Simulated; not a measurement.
# RbTe6Au (element-swapped structure): how the settings move a single-point run

How sensitive is a single-point run of RbTe6Au (element-swapped structure) to its settings? A reference run comes first, then four runs with altered input.

Computed with an electronic-structure code (reference: DFT PBEsol, plane waves, PAW, scalar-relativistic, no spin polarisation, unless a step's input says otherwise).

## 1. Starting point

Symmetry: R-3m, No. 166, trigonal system. The conventional cell has a = 9.729 Å, b = 9.729 Å, c = 9.494 Å, α = 90.00°, β = 90.00°, γ = 120.00°. Rb (site symmetry -3m) has 12 Te at 3.65 to 3.77 Å as nearest neighbours. Around Au (site symmetry -3m) lie 6 Te at 2.45 Å. Te (site symmetry m) is surrounded by 1 Au at 2.45 Å.

Structure file:

```cif
data_structure
_symmetry_space_group_name_H-M 'R-3m:H'
_symmetry_Int_Tables_number 166
_cell_length_a 9.7290
_cell_length_b 9.7290
_cell_length_c 9.4941
_cell_angle_alpha 90.000
_cell_angle_beta 90.000
_cell_angle_gamma 120.000
_cell_volume 778.25
loop_
_atom_site_label
_atom_site_type_symbol
_atom_site_symmetry_multiplicity
_atom_site_Wyckoff_symbol
_atom_site_fract_x
_atom_site_fract_y
_atom_site_fract_z
_atom_site_occupancy
Rb1 Rb 3 b 0.00000 0.00000 0.50000 1
Au1 Au 3 a 0.00000 0.00000 0.00000 1
Te1 Te 18 h 0.77645 0.55290 0.50230 1
```

## 2. Reference

input.yaml reads:

```yaml
crystal:
  lattice:
    - [4.864506, 2.808526, 3.164694]
    - [-4.864506, 2.808526, 3.164694]
    - [0.0, -5.617051, 3.164694]
  atoms:
    - { symbol: Rb, position: [0.5, 0.5001, 0.5] }
    - { symbol: Au, position: [0.0, 0.0, 0.0] }
    - { symbol: Te, position: [0.2787, 0.2787, 0.9493] }
    - { symbol: Te, position: [0.9493, 0.2787, 0.2787] }
    - { symbol: Te, position: [0.2787, 0.9493, 0.2787] }
    - { symbol: Te, position: [0.0507, 0.7213, 0.7213] }
    - { symbol: Te, position: [0.7213, 0.7213, 0.0507] }
    - { symbol: Te, position: [0.7213, 0.0507, 0.7213] }
  symmetry: { tolerance: 0.0003 }
kpoints:
  mp_grid: { grid: [3, 3, 3], shift: [0, 0, 0] }
magnetization:
  spin_polarized: false
scf:
  occupations: { method: fermi_dirac }
hamiltonian:
  pseudopotentials: { kind: paw }
  xc: pbesol
basis:
  ecutwfc: 420
output:
  forces: true
  stress: true
  eigenvalues: true
```

The run is started by

```console
> dft run input.yaml --threads 1 --pin off --max-ram 2560MiB --backend cpu --events-out ev --progress --plain --runs-dir out
```

Log, shortened:

```text
Warning: the atoms were moved onto the symmetric positions of the space group found under crystal.symmetry.tolerance 3.0e-4 (fractional; no operation is sought that the atoms, as they stand in a round, miss by more than twice it, and no atom is moved by as much as it), and the run uses [...]
Warning: RAYON_NUM_THREADS=1 ignored (pool sized by the plan → 1); use --threads N
[...]
Pseudopotentials: kind: paw
Pseudopotential: Rb, paw, valence charge 9, recommended cutoff 420 eV (normal), Rb.paw
Pseudopotential: Au, paw, valence charge 19, recommended cutoff 420 eV (normal), Au.paw
Pseudopotential: Te, paw, valence charge 16, recommended cutoff 420 eV (normal), Te.paw
Functional definition: PBEsol
[...]
Crystal: 8 atoms, lattice volume = 259.418 Å³
Basis set: ecut = 420 eV, 5069 PW (Γ), exchange–correlation on 90×90×90 points (8 copies of the dense FFT grid, shifted against one another)
Bands: 75, of which v1, the nominal top of the filled ones, is band 62 counted from 1 (61 counted from 0)
Symmetry: 12 space group operations
Space group: R-3m (ITA 166), of the structure as read, at distance tolerance 1.9e-3 Å
k-points: 6 of 27
[...]
SCF iter   1: F=—  HF=-57629.928264 eV  |F-HF|=—  |Δ(HF+E_count)|=         —  Δρ=4.28e-3  dr2=4.94e-2  ethr=1.77e-3  ⟨swp⟩=7.3  Hψ=1881  notcnv=0  defer=13
[...]
SCF iter   9: F=-57629.916422 eV  HF=-57629.916422 eV  |F-HF|=1.43e-8  |Δ(HF+E_count)|=   1.15e-8  Δρ=2.31e-6  dr2=2.97e-8  ethr=8.06e-11  ⟨swp⟩=13.2  Hψ=2106  notcnv=0
[...]
SCF converged after 9 iterations
Free energy (F): -57629.916422 eV
[...]
E sigma→0 (E₀):  -57629.800622 eV
Entropy (-TS):   -0.231602 eV (-28.950 meV/atom)
Fermi energy:    8.653765 eV
[...]
--- Forces (eV/Å), atoms counted from 1 ---
  atom   1  Rb     0.00000000     0.00000000    -0.00000000
  atom   2  Au     0.00000000     0.00000000     0.00000000
  atom   3  Te     0.00000000     3.01927199     2.50804372
  atom   4  Te    -2.61476613    -1.50963580     2.50804396
  atom   5  Te     2.61476613    -1.50963580     2.50804396
  atom   6  Te     2.61476613     1.50963580    -2.50804396
  atom   7  Te     0.00000000    -3.01927199    -2.50804372
  atom   8  Te    -2.61476613     1.50963580    -2.50804396
[...]
--- Stress (GPa, compression-positive) ---
        6.601579       0.000000       0.000000
        0.000000       6.601579       0.000001
        0.000000       0.000001      16.126596
  P = ⅓ Tr σ = 9.7766 GPa (97.766 kbar)
--- Band table (eV; the first three rows and the last of 6) ---
[...]
```

It took 7.5 s on 1 thread of Arm Neoverse V2, shared host; peak memory 0.52 GiB.

## 3. Variant: spin_polarized true, xc_grid 4

Changes to input.yaml since step 2:

```diff
@@ -18,3 +18,3 @@
 magnetization:
-  spin_polarized: false
+  spin_polarized: true
 scf:
@@ -26,2 +26,3 @@
   ecutwfc: 420
+  xc_grid: 4
 output:
@@ -30 +31,5 @@
   eigenvalues: true
+  write_density: true
+  write_potential: true
+  elf: true
+  volumetric_format: npy
```

The run is started by

```console
> dft run input.yaml --threads 1 --pin off --max-ram 2560MiB --backend cpu --events-out ev --progress --plain --runs-dir out
```

Log, shortened:

```text
Warning: the atoms were moved onto the symmetric positions of the space group found under crystal.symmetry.tolerance 3.0e-4 (fractional; no operation is sought that the atoms, as they stand in a round, miss by more than twice it, and no atom is moved by as much as it), and the run uses [...]
Warning: RAYON_NUM_THREADS=1 ignored (pool sized by the plan → 1); use --threads N
[...]
[... 5 set-up lines as earlier in the session ...]
[...]
Crystal: 8 atoms, lattice volume = 259.418 Å³
Basis set: ecut = 420 eV, 5069 PW (Γ), exchange–correlation on 180×180×180 points (64 copies of the dense FFT grid, shifted against one another)
Bands: 75, of which v1, the nominal top of the filled ones, is band 62 counted from 1 (61 counted from 0)
[... 1 set-up line as earlier in the session ...]
[...]
Per-site moments (μB) at R_I (Å): [(0.0, 1.5046347033120573), (0.0, 1.0099784072419904), (0.0, 1.0099784072419904), (0.0, 1.0099784072419904), (0.0, 1.0099784072419904), (0.0, 1.0099784072419904), (0.0, 1.0099784072419904), (0.0, 1.0099784072419904)]
Free energy (F): -57629.916424 eV
[...]
E sigma→0 (E₀):  -57629.800623 eV
Entropy (-TS):   -0.231601 eV (-28.950 meV/atom)
Fermi energy:    8.653787 eV
[...]
--- Forces (eV/Å), atoms counted from 1 ---
  atom   1  Rb     0.00000000     0.00000000    -0.00000000
  atom   2  Au     0.00000000     0.00000000     0.00000000
  atom   3  Te     0.00000000     3.01924521     2.50802042
  atom   4  Te    -2.61474293    -1.50962240     2.50802066
  atom   5  Te     2.61474293    -1.50962240     2.50802066
  atom   6  Te     2.61474293     1.50962240    -2.50802066
  atom   7  Te     0.00000000    -3.01924521    -2.50802042
  atom   8  Te    -2.61474293     1.50962240    -2.50802066
[...]
--- Stress (GPa, compression-positive) ---
        6.601543       0.000000      -0.000000
       -0.000000       6.601543       0.000001
        0.000000       0.000001      16.126530
  P = ⅓ Tr σ = 9.7765 GPa (97.765 kbar)
--- Band table (eV; the first three rows and the last of 12) ---
[...]
```

Wall time 19 s (1 thread of Arm Neoverse V2, shared host); peak memory 0.79 GiB.


## 4. Changed: xc r2scan, hubbard.sites [{species: Au, l: d, u_eff: 6.0}], hubbard.double_counting fll

Changes to input.yaml since step 2:

```diff
@@ -23,3 +23,4 @@
   pseudopotentials: { kind: paw }
-  xc: pbesol
+  xc: r2scan
+  hubbard: { sites: [{ species: Au, l: d, u_eff: 6.0 }], double_counting: fll }
 basis:
```

The run is started by

```console
> dft run input.yaml --threads 1 --pin off --max-ram 2560MiB --backend cpu --events-out ev --progress --plain --runs-dir out
```

Log, shortened:

```text
Warning: the atoms were moved onto the symmetric positions of the space group found under crystal.symmetry.tolerance 3.0e-4 (fractional; no operation is sought that the atoms, as they stand in a round, miss by more than twice it, and no atom is moved by as much as it), and the run uses [...]
Warning: basis.ecutwfc = 420 eV is below the records' recommended 500 eV, and the density's cutoff is lower with it unless basis.ecutrho_ratio is high enough to keep the records' density cutoff: compare with a run at a higher cutoff
Warning: RAYON_NUM_THREADS=1 ignored (pool sized by the plan → 1); use --threads N
Rb: projections on atomic orbitals take those of the free atom [Ar 3d10] 4s2 4p6 5s1, of charge +0.00 (hamiltonian.pseudopotentials.projection_atoms); the dataset's partial waves leave at most 2.5e-6 of an orbital's norm unspanned inside its sphere
Au: projections on atomic orbitals take those of the free atom [Kr 4d10 4f14] 5s2 5p6 5d10 6s1, of charge +0.00 (hamiltonian.pseudopotentials.projection_atoms); the dataset's partial waves leave at most 9.9e-5 of an orbital's norm unspanned inside its sphere
[...]
SCF iter   1: F=—  HF=-58414.168287 eV  |F-HF|=—  |Δ(HF+E_count)|=         —  Δρ=7.62e-2  dr2=4.23e1  dr2_τ=8.79e-1  ethr=3.10e-3  ⟨swp⟩=7.0  Hψ=1805  notcnv=0  defer=6
[...]
SCF iter  11: F=-58405.710294 eV  HF=-58405.710294 eV  |F-HF|=1.60e-8  |Δ(HF+E_count)|=   9.36e-8  Δρ=2.74e-6  dr2=2.67e-8  dr2_τ=4.00e-10  ethr=8.06e-11  ⟨swp⟩=17.3  Hψ=2425  notcnv=0
[...]
SCF converged after 11 iterations
Free energy (F): -58405.710294 eV
[...]
E sigma→0 (E₀):  -58405.598846 eV
Entropy (-TS):   -0.222897 eV (-27.862 meV/atom)
Fermi energy:    8.600489 eV
[...]
--- Forces (eV/Å), atoms counted from 1 ---
  atom   1  Rb     0.00000000     0.00000000     0.00000000
  atom   2  Au     0.00000000     0.00000000     0.00000000
  atom   3  Te     0.00000000     3.22363634     2.72696522
  atom   4  Te    -2.79175084    -1.61181796     2.72696548
  atom   5  Te     2.79175084    -1.61181796     2.72696548
  atom   6  Te     2.79175084     1.61181796    -2.72696548
  atom   7  Te     0.00000000    -3.22363634    -2.72696522
  atom   8  Te    -2.79175084     1.61181796    -2.72696548
[...]
--- Stress (GPa, compression-positive) ---
        8.535371       0.000000       0.000000
        0.000000       8.535371       0.000001
        0.000000       0.000001      19.094867
  P = ⅓ Tr σ = 12.0552 GPa (120.552 kbar)
--- Band table (eV; the first three rows and the last of 6) ---
[...]
Occupation matrices written to <dir>
```

Wall time 19 s (1 thread of Arm Neoverse V2, shared host); peak memory 0.95 GiB.

After a change of functional the difference of the totals has no physical meaning; the pressure goes from 9.8 to 12.1 GPa, the gap on the mesh goes from 0.08 to 0.01 eV and the largest force goes from 3.93 to 4.22 eV/Å. The Hubbard U changed too. The cutoff is under what these potentials recommend, as the log warns, so basis error is mixed in. Cost: 11 SCF cycles against 9, 19 s against 7.5 s.

## 5. Changed: mp_grid.grid [4, 4, 4], ecutwfc 500 eV

Changes to input.yaml since step 2:

```diff
@@ -16,3 +16,3 @@
 kpoints:
-  mp_grid: { grid: [3, 3, 3], shift: [0, 0, 0] }
+  mp_grid: { grid: [4, 4, 4], shift: [0, 0, 0] }
 magnetization:
@@ -25,3 +25,3 @@
 basis:
-  ecutwfc: 420
+  ecutwfc: "500 eV"
 output:
```

The run is started by

```console
> dft run input.yaml --threads 1 --pin off --max-ram 2560MiB --backend cpu --events-out ev --progress --plain --runs-dir out
```

Log, shortened:

```text
Warning: the atoms were moved onto the symmetric positions of the space group found under crystal.symmetry.tolerance 3.0e-4 (fractional; no operation is sought that the atoms, as they stand in a round, miss by more than twice it, and no atom is moved by as much as it), and the run uses [...]
Warning: RAYON_NUM_THREADS=1 ignored (pool sized by the plan → 1); use --threads N
[...]
[... 5 set-up lines as earlier in the session ...]
[...]
Crystal: 8 atoms, lattice volume = 259.418 Å³
Basis set: ecut = 500 eV, 6641 PW (Γ), exchange–correlation on 96×96×96 points (8 copies of the dense FFT grid, shifted against one another)
Bands: 75, of which v1, the nominal top of the filled ones, is band 62 counted from 1 (61 counted from 0)
[... 1 set-up line as earlier in the session ...]
[...]
SCF iter   9: F=-57629.945052 eV  HF=-57629.945052 eV  |F-HF|=9.84e-9  |Δ(HF+E_count)|=   5.96e-9  Δρ=2.00e-6  dr2=2.06e-8  ethr=8.06e-11  ⟨swp⟩=12.8  Hψ=4367  notcnv=0
[...]
SCF converged after 9 iterations
Free energy (F): -57629.945052 eV
[...]
E sigma→0 (E₀):  -57629.854972 eV
Entropy (-TS):   -0.180159 eV (-22.520 meV/atom)
Fermi energy:    8.722041 eV
[...]
--- Forces (eV/Å), atoms counted from 1 ---
  atom   1  Rb     0.00000000     0.00000000    -0.00000000
  atom   2  Au     0.00000000     0.00000000     0.00000000
  atom   3  Te     0.00000000     3.05398250     2.60151077
  atom   4  Te    -2.64482631    -1.52699105     2.60151101
  atom   5  Te     2.64482631    -1.52699105     2.60151101
  atom   6  Te     2.64482631     1.52699105    -2.60151101
  atom   7  Te     0.00000000    -3.05398250    -2.60151077
  atom   8  Te    -2.64482631     1.52699105    -2.60151101
[...]
--- Stress (GPa, compression-positive) ---
        6.479631       0.000000       0.000000
       -0.000000       6.479631       0.000001
        0.000000       0.000001      16.030439
  P = ⅓ Tr σ = 9.6632 GPa (96.632 kbar)
--- Band table (eV; the first three rows and the last of 13) ---
[...]
```

Run time: 15 s. Hardware: 1 thread of Arm Neoverse V2, shared host; peak memory 0.64 GiB.

Changing the k-point mesh and cutoff moves the energy by -3.6 meV/atom, and the gap on the mesh closes (it was 0.08 eV) and the largest force goes from 3.93 to 4.01 eV/Å. More than one kind of setting changed, and this run alone doesn't tell their shares apart. A gap read on a mesh depends on which points the mesh holds, and a coarse mesh shifts the density too. Cost: 15 s against 7.5 s.

## 6. Changing settings: scf.algorithm direct_min, ecutrho_ratio 4

Changes to input.yaml since step 2:

```diff
@@ -21,2 +21,3 @@
   occupations: { method: fermi_dirac }
+  algorithm: direct_min
 hamiltonian:
@@ -26,2 +27,3 @@
   ecutwfc: 420
+  ecutrho_ratio: 4
 output:
@@ -30 +32,5 @@
   eigenvalues: true
+  write_density: true
+  write_potential: true
+  elf: true
+  volumetric_format: npy
```

The run is started by

```console
> dft run input.yaml --threads 1 --pin off --max-ram 2560MiB --backend cpu --events-out ev --progress --plain --runs-dir out
```

Log, shortened:

```text
Warning: the atoms were moved onto the symmetric positions of the space group found under crystal.symmetry.tolerance 3.0e-4 (fractional; no operation is sought that the atoms, as they stand in a round, miss by more than twice it, and no atom is moved by as much as it), and the run uses [...]
Warning: RAYON_NUM_THREADS=1 ignored (pool sized by the plan → 1); use --threads N
[...]
[... 5 set-up lines as earlier in the session ...]
[...]
Crystal: 8 atoms, lattice volume = 259.418 Å³
Basis set: ecut = 420 eV, 5069 PW (Γ), exchange–correlation on 90×90×90 points (8 copies of the dense FFT grid, shifted against one another)
Bands: 75, of which v1, the nominal top of the filled ones, is band 62 counted from 1 (61 counted from 0)
[... 1 set-up line as earlier in the session ...]
[...]
SCF converged after 7 iterations
Stability not checked: this state was not tested for a lower state beside it, because a direct minimisation reached the state, and no test of it is asked (direct_minimisation; see scf.lower_state_search)
Free energy (F): -57629.916422 eV
[...]
E sigma→0 (E₀):  -57629.800622 eV
Entropy (-TS):   -0.231601 eV (-28.950 meV/atom)
Fermi energy:    8.653775 eV
[...]
--- Forces (eV/Å), atoms counted from 1 ---
  atom   1  Rb     0.00000000     0.00000000    -0.00000000
  atom   2  Au     0.00000000     0.00000000    -0.00000000
  atom   3  Te     0.00000000     3.01926560     2.50801773
  atom   4  Te    -2.61476059    -1.50963260     2.50801797
  atom   5  Te     2.61476059    -1.50963260     2.50801797
  atom   6  Te     2.61476059     1.50963260    -2.50801797
  atom   7  Te    -0.00000000    -3.01926560    -2.50801773
  atom   8  Te    -2.61476059     1.50963260    -2.50801797
[...]
--- Stress (GPa, compression-positive) ---
        6.601525       0.000000       0.000000
        0.000000       6.601525       0.000001
        0.000000       0.000001      16.126530
  P = ⅓ Tr σ = 9.7765 GPa (97.765 kbar)
--- Band table (eV; the first three rows and the last of 6) ---
[...]
```

It took 38 s on 1 thread of Arm Neoverse V2, shared host; peak memory 0.64 GiB.

The changed solver doesn't alter the result here (within 0.5 meV/atom).

## 7. Comparison

| run | ending | energy change | pressure (GPa) | gap (eV) | force (eV/Å) | cycles | time |
| --- | --- | --- | --- | --- | --- | --- | --- |
| reference | converged | 0 | 9.8 | 0.08 | 3.93 | 9 | 7.5 s |
| 1: spin_polarized true, xc_grid 4 | converged | 0.0 meV/atom | 9.8 | 0.08 | 3.93 | 15 | 19 s |
| 2: xc r2scan, hubbard.sites [{species: Au, l: d, u_eff: 6.0}], hubbard.double_counting fll | converged | not comparable | 12.1 | 0.01 | 4.22 | 11 | 19 s |
| 3: mp_grid.grid [4, 4, 4], ecutwfc 500 eV | converged | -3.6 meV/atom | 9.7 | 0.00 | 4.01 | 9 | 15 s |
| 4: scf.algorithm direct_min, ecutrho_ratio 4 | converged | 0.0 meV/atom | 9.8 | 0.08 | 3.93 | 7 | 38 s |

Times don't compare one to one where runs were asked for different outputs or read a saved state (see the inputs); cycles may leave out searches for a lower state.

Residual by cycle in the longest SCF loop of each run; runs are numbered as in the table. The quantity is the density residual dr2, in eV.

```
cycle  reference    run 1    run 2   run 3   run 4
    1     0.0494      129     42.3  0.0601  0.0562
    2     0.0211     14.6     8.92  0.0198  0.0178
    4     5.2e-4    0.868    0.248  6.9e-4  8.6e-5
    5     2.3e-4     0.66   0.0277  2.5e-4  6.5e-6
    6     2.0e-5    0.209  0.00407  2.0e-5  9.6e-7
    7     1.2e-6   0.0856   6.7e-4  1.2e-6  2.1e-8
    9     3.0e-8  0.00192   3.9e-6  2.1e-8       -
   10          -   9.1e-4   1.5e-7       -       -
   11          -   4.1e-4   2.7e-8       -       -
   12          -   1.0e-5        -       -       -
   14          -   1.2e-7        -       -       -
   15          -   2.6e-8        -       -       -
```

**Reading.** Of the converged runs whose energies compare with the reference's, «mp_grid.grid [4, 4, 4], ecutwfc 500 eV» moves the energy most (-3.6 meV/atom). Run 2 ran under the cutoff that the potentials recommend, as the log warns, so basis error is mixed into its values. A changed U is a change of model: its shifts are not errors of convergence. The gap of the reference lacks spin-orbit coupling, though the cell holds Te and Au.

Caveats on the reference run: its mesh is coarse for a cell with so small a gap or none; the cell is far from equilibrium (10 GPa, forces up to 3.9 eV/Å), so its values aren't those of the relaxed material; the structure is made up and not relaxed.
